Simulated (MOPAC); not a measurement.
# PM6-D3 run of C4H11NOSi (SMILES C=C[SiH](O)N(C)C)

Aim: the electrostatic solvation energy at fixed shape (COSMO, hexane) of C4H11NOSi at PM6-D3, from 2 runs. 

The results are computed with MOPAC 23.2.5.

3 further runs of the same task are left out: 1 that didn't finish, 2 set aside as unsound or not needed.

### 1 Starting point

The species is C4H11NOSi (18 atoms), meant as a singlet with charge 0. As SMILES, `C=C[SiH](O)N(C)C`. Geometry: a rough force-field guess. This is one conformer, not always the lowest.

Some bond lengths: C1–C2 1.355 Å, C2–Si3 1.820 Å, Si3–O4 1.731 Å, Si3–N5 1.724 Å, N5–C6 1.484 Å, N5–C7 1.460 Å, C1–H8 1.064 Å, C1–H9 1.158 Å, C2–H10 1.084 Å, Si3–H11 1.442 Å, O4–H12 0.960 Å, C6–H13 1.108 Å, C6–H14 1.065 Å, C6–H15 1.122 Å, C7–H16 1.082 Å, C7–H17 1.122 Å. Some angles: C1–C2–Si3 125.0°, C2–Si3–O4 111.7°, C2–Si3–N5 109.7°, O4–Si3–N5 100.9°, Si3–N5–C6 121.4°, Si3–N5–C7 119.9°, C6–N5–C7 106.5°, C1–C2–H10 121.7°, Si3–C2–H10 113.2°, C2–C1–H8 127.5°.

### 2 Energy and one-electron properties at PM6-D3

Input file mol.mop:

```
SINGLET PL 1SCF LOCALIZE PM6-D3 AUX(PRECISION=6) T=10M THREADS=1
C4H11NOSi

C
C 1 r2
Si 2 r3 1 a3
O 3 r4 2 a4 1 d4
N 3 r5 4 a5 2 d5
C 5 r6 3 a6 4 d6
C 5 r7 6 a7 3 d7
H 1 r8 2 a8 3 d8
H 1 r9 8 a9 2 d9
H 2 r10 1 a10 8 d10
H 3 r11 5 a11 7 d11
H 4 r12 3 a12 11 d12
H 6 r13 5 a13 7 d13
H 6 r14 13 a14 5 d14
H 6 r15 14 a15 13 d15
H 7 r16 5 a16 6 d16
H 7 r17 16 a17 5 d17
H 7 r18 16 a18 17 d18

r2 1.355219
r3 1.820309
a3 125.032560
r4 1.730822
a4 111.695440
d4 -20.707240
r5 1.724185
a5 100.896680
d5 -116.496500
r6 1.484372
a6 121.411740
d6 65.731040
r7 1.459984
a7 106.491560
d7 -142.192680
r8 1.063817
a8 127.496950
d8 3.093110
r9 1.157723
a9 116.184770
d9 -177.237010
r10 1.084348
a10 121.708590
d10 -179.029480
r11 1.441774
a11 108.103180
d11 -38.672130
r12 0.959729
a12 109.502700
d12 -89.314850
r13 1.108343
a13 110.055440
d13 -67.674610
r14 1.065280
a14 109.883960
d14 122.701490
r15 1.122300
a15 105.540730
d15 -118.857840
r16 1.082110
a16 113.321680
d16 -51.017330
r17 1.121990
a17 107.240500
d17 -123.921910
r18 1.112463
a18 106.691050
d18 -112.792240
```

The run is started by

```bash
$ mopac mol.mop
```

mol.out:

```text
MOPAC v23.2.5
PM6-D3 CALCULATION RESULTS
[...]
           Empirical Formula: C4 H11 N O Si  =    18 atoms
      MOLECULAR POINT GROUP   :   C1
[...]
     SCF FIELD WAS ACHIEVED
[...]
          FINAL HEAT OF FORMATION =        -68.99594 KCAL/MOL =    -288.67902 KJ/MOL
          COSMO AREA              =        161.80 SQUARE ANGSTROMS
          COSMO VOLUME            =        165.13 CUBIC ANGSTROMS
          IONIZATION POTENTIAL    =          8.783208 EV
          HOMO LUMO ENERGIES (EV) =         -8.783  0.369
          NO. OF FILLED LEVELS    =         21
          MOLECULAR WEIGHT        =        117.2225         POINT GROUP:  C1
[...]
                             CARTESIAN COORDINATES
   1    C        0.000000000     0.000000000     0.000000000
   2    C        1.355219000     0.000000000     0.000000000
   3   Si        2.400152547     1.490516265     0.000000000
   4    O        1.535668035     2.877976086    -0.568653294
   5    N        2.741003084     1.961559766     1.623192178
   6    C        1.655806256     2.148742914     2.618516522
   7    C        3.858834697     1.352824867     2.338347816
   8    H       -0.647565829     0.842787650    -0.045542103
   9    H       -0.512326601    -1.038175627     0.005946963
  10    H        1.925151443    -0.921856940     0.034166914
  11    H        3.654914863     1.301755529    -0.684582489
  12    H        1.798560781     3.649276682    -0.061639933
  13    H        1.265279512     1.164113541     2.944734339
[...]
              NET ATOMIC CHARGES AND DIPOLE CONTRIBUTIONS
  ATOM NO.   TYPE          CHARGE      No. of ELECS.   s-Pop       p-Pop       d-Pop
    1          C          -0.216379        4.2164     1.13424     3.08214
    2          C          -0.335986        4.3360     1.12815     3.20783
    3         Si           0.424086        3.5759     1.06394     1.40892     1.10306
    4          O          -0.583349        6.5833     1.71463     4.86872
    5          N          -0.343101        5.3431     1.52743     3.81568
    6          C          -0.299024        4.2990     1.08442     3.21460
    7          C          -0.303895        4.3039     1.07614     3.22775
    8          H           0.146103        0.8539     0.85390
    9          H           0.129517        0.8705     0.87048
   10          H           0.151629        0.8484     0.84837
   11          H           0.034898        0.9651     0.96510
   12          H           0.346522        0.6535     0.65348
[...]
 DIPOLE           X         Y         Z       TOTAL
 POINT-CHG.     1.493    -0.802     2.497     3.018
 HYBRID        -0.903    -0.082     0.372     0.980
 SUM            0.590    -0.884     2.869     3.059
[...]
 * JOB ENDED NORMALLY *
[...]
```

It took 0.06 s on 1 thread of Arm Neoverse N1, shared host.

Atomic charges (e):

```csv
atom,program's own
C1,-0.216
C2,-0.336
Si3,+0.424
O4,-0.583
N5,-0.343
C6,-0.299
C7,-0.304
H8,+0.146
H9,+0.130
H10,+0.152
H11,+0.035
H12,+0.347
H13,+0.139
H14,+0.146
H15,+0.141
H16,+0.140
H17,+0.130
H18,+0.152
```

### 3 Energy and one-electron properties at PM6-D3 (COSMO hexane)

Input file job.mop:

```
PL LOCALIZE 1SCF EPS=1.88 PM6-D3 AUX(PRECISION=6) THREADS=1
C4H11NOSi charge 0

C
C 1 r2
Si 2 r3 1 a3
O 3 r4 2 a4 1 d4
N 3 r5 4 a5 2 d5
C 5 r6 3 a6 4 d6
C 5 r7 6 a7 3 d7
H 1 r8 2 a8 3 d8
H 1 r9 8 a9 2 d9
H 2 r10 1 a10 8 d10
H 3 r11 5 a11 7 d11
H 4 r12 3 a12 11 d12
H 6 r13 5 a13 7 d13
H 6 r14 13 a14 5 d14
H 6 r15 14 a15 13 d15
H 7 r16 5 a16 6 d16
H 7 r17 16 a17 5 d17
H 7 r18 16 a18 17 d18

r2 1.355219
r3 1.820309
a3 125.032560
r4 1.730822
a4 111.695440
d4 -20.707240
r5 1.724185
a5 100.896680
d5 -116.496500
r6 1.484372
a6 121.411740
d6 65.731040
r7 1.459984
a7 106.491560
d7 -142.192680
r8 1.063817
a8 127.496950
d8 3.093110
r9 1.157723
a9 116.184770
d9 -177.237010
r10 1.084348
a10 121.708590
d10 -179.029480
r11 1.441774
a11 108.103180
d11 -38.672130
r12 0.959729
a12 109.502700
d12 -89.314850
r13 1.108343
a13 110.055440
d13 -67.674610
r14 1.065280
a14 109.883960
d14 122.701490
r15 1.122300
a15 105.540730
d15 -118.857840
r16 1.082110
a16 113.321680
d16 -51.017330
r17 1.121990
a17 107.240500
d17 -123.921910
r18 1.112463
a18 106.691050
d18 -112.792240
```

The run is started by

```bash
$ mopac job.mop
```

job.out, cut to the lines that bear on the results:

```text
MOPAC v23.2.5
PM6-D3 CALCULATION RESULTS
[...]
           Empirical Formula: C4 H11 N O Si  =    18 atoms
      MOLECULAR POINT GROUP   :   C1
[...]
     SCF FIELD WAS ACHIEVED
[...]
          FINAL HEAT OF FORMATION =        -71.40882 KCAL/MOL =    -298.77449 KJ/MOL
          VAN DER WAALS AREA      =        161.80 SQUARE ANGSTROMS
          DIELECTRIC ENERGY       =         -0.10886 EV
          COSMO AREA              =        161.80 SQUARE ANGSTROMS
          COSMO VOLUME            =        165.13 CUBIC ANGSTROMS
          IONIZATION POTENTIAL    =          8.808136 EV
          HOMO LUMO ENERGIES (EV) =         -8.808  0.281
          NO. OF FILLED LEVELS    =         21
          MOLECULAR WEIGHT        =        117.2225         POINT GROUP:  C1
[...]
                             CARTESIAN COORDINATES
   1    C        0.000000000     0.000000000     0.000000000
   2    C        1.355219000     0.000000000     0.000000000
   3   Si        2.400152547     1.490516265     0.000000000
   4    O        1.535668035     2.877976086    -0.568653294
[...]
              NET ATOMIC CHARGES AND DIPOLE CONTRIBUTIONS
  ATOM NO.   TYPE          CHARGE      No. of ELECS.   s-Pop       p-Pop       d-Pop
    1          C          -0.222014        4.2220     1.13508     3.08694
    2          C          -0.336722        4.3367     1.12832     3.20840
    3         Si           0.416964        3.5830     1.06564     1.41269     1.10471
    4          O          -0.604436        6.6044     1.71411     4.89032
    5          N          -0.341163        5.3412     1.52670     3.81446
    6          C          -0.303527        4.3035     1.08513     3.21840
    7          C          -0.311702        4.3117     1.07698     3.23472
    8          H           0.146567        0.8534     0.85343
    9          H           0.134838        0.8652     0.86516
   10          H           0.155746        0.8443     0.84425
   11          H           0.036526        0.9635     0.96347
   12          H           0.356209        0.6438     0.64379
[...]
 DIPOLE           X         Y         Z       TOTAL
 POINT-CHG.     1.579    -0.913     2.735     3.287
 HYBRID        -0.919    -0.052     0.339     0.982
 SUM            0.660    -0.966     3.074     3.289
[...]
 * JOB ENDED NORMALLY *
[...]
```

It took 0.06 s on 1 thread of Arm Neoverse N1, shared host.

Atomic charges (e):

```csv
atom,program's own
C1,-0.222
C2,-0.337
Si3,+0.417
O4,-0.604
N5,-0.341
C6,-0.304
C7,-0.312
H8,+0.147
H9,+0.135
H10,+0.156
H11,+0.037
H12,+0.356
H13,+0.143
H14,+0.148
H15,+0.146
H16,+0.145
H17,+0.136
H18,+0.156
```

### 4 What came out

At PM6-D3:

```
                                        quantity           value
                        gas phase: dipole moment          3.06 D
                          gas phase: HOMO energy        -8.78 eV
                          gas phase: LUMO energy         0.37 eV
                        gas phase: HOMO–LUMO gap         9.15 eV
                    gas phase: heat of formation  -69.0 kcal/mol
                    COSMO, hexane: dipole moment          3.29 D
                      COSMO, hexane: HOMO energy        -8.81 eV
                      COSMO, hexane: LUMO energy         0.28 eV
                    COSMO, hexane: HOMO–LUMO gap         9.09 eV
                COSMO, hexane: heat of formation  -71.4 kcal/mol
energy change from gas to solvent at fixed shape       -0.105 eV
```

What this shows: The solvent model (COSMO, hexane) lowers the energy by 0.10 eV (−2.4 kcal/mol) at the same shape. It holds the electrostatic part alone, without cavity or dispersion terms.
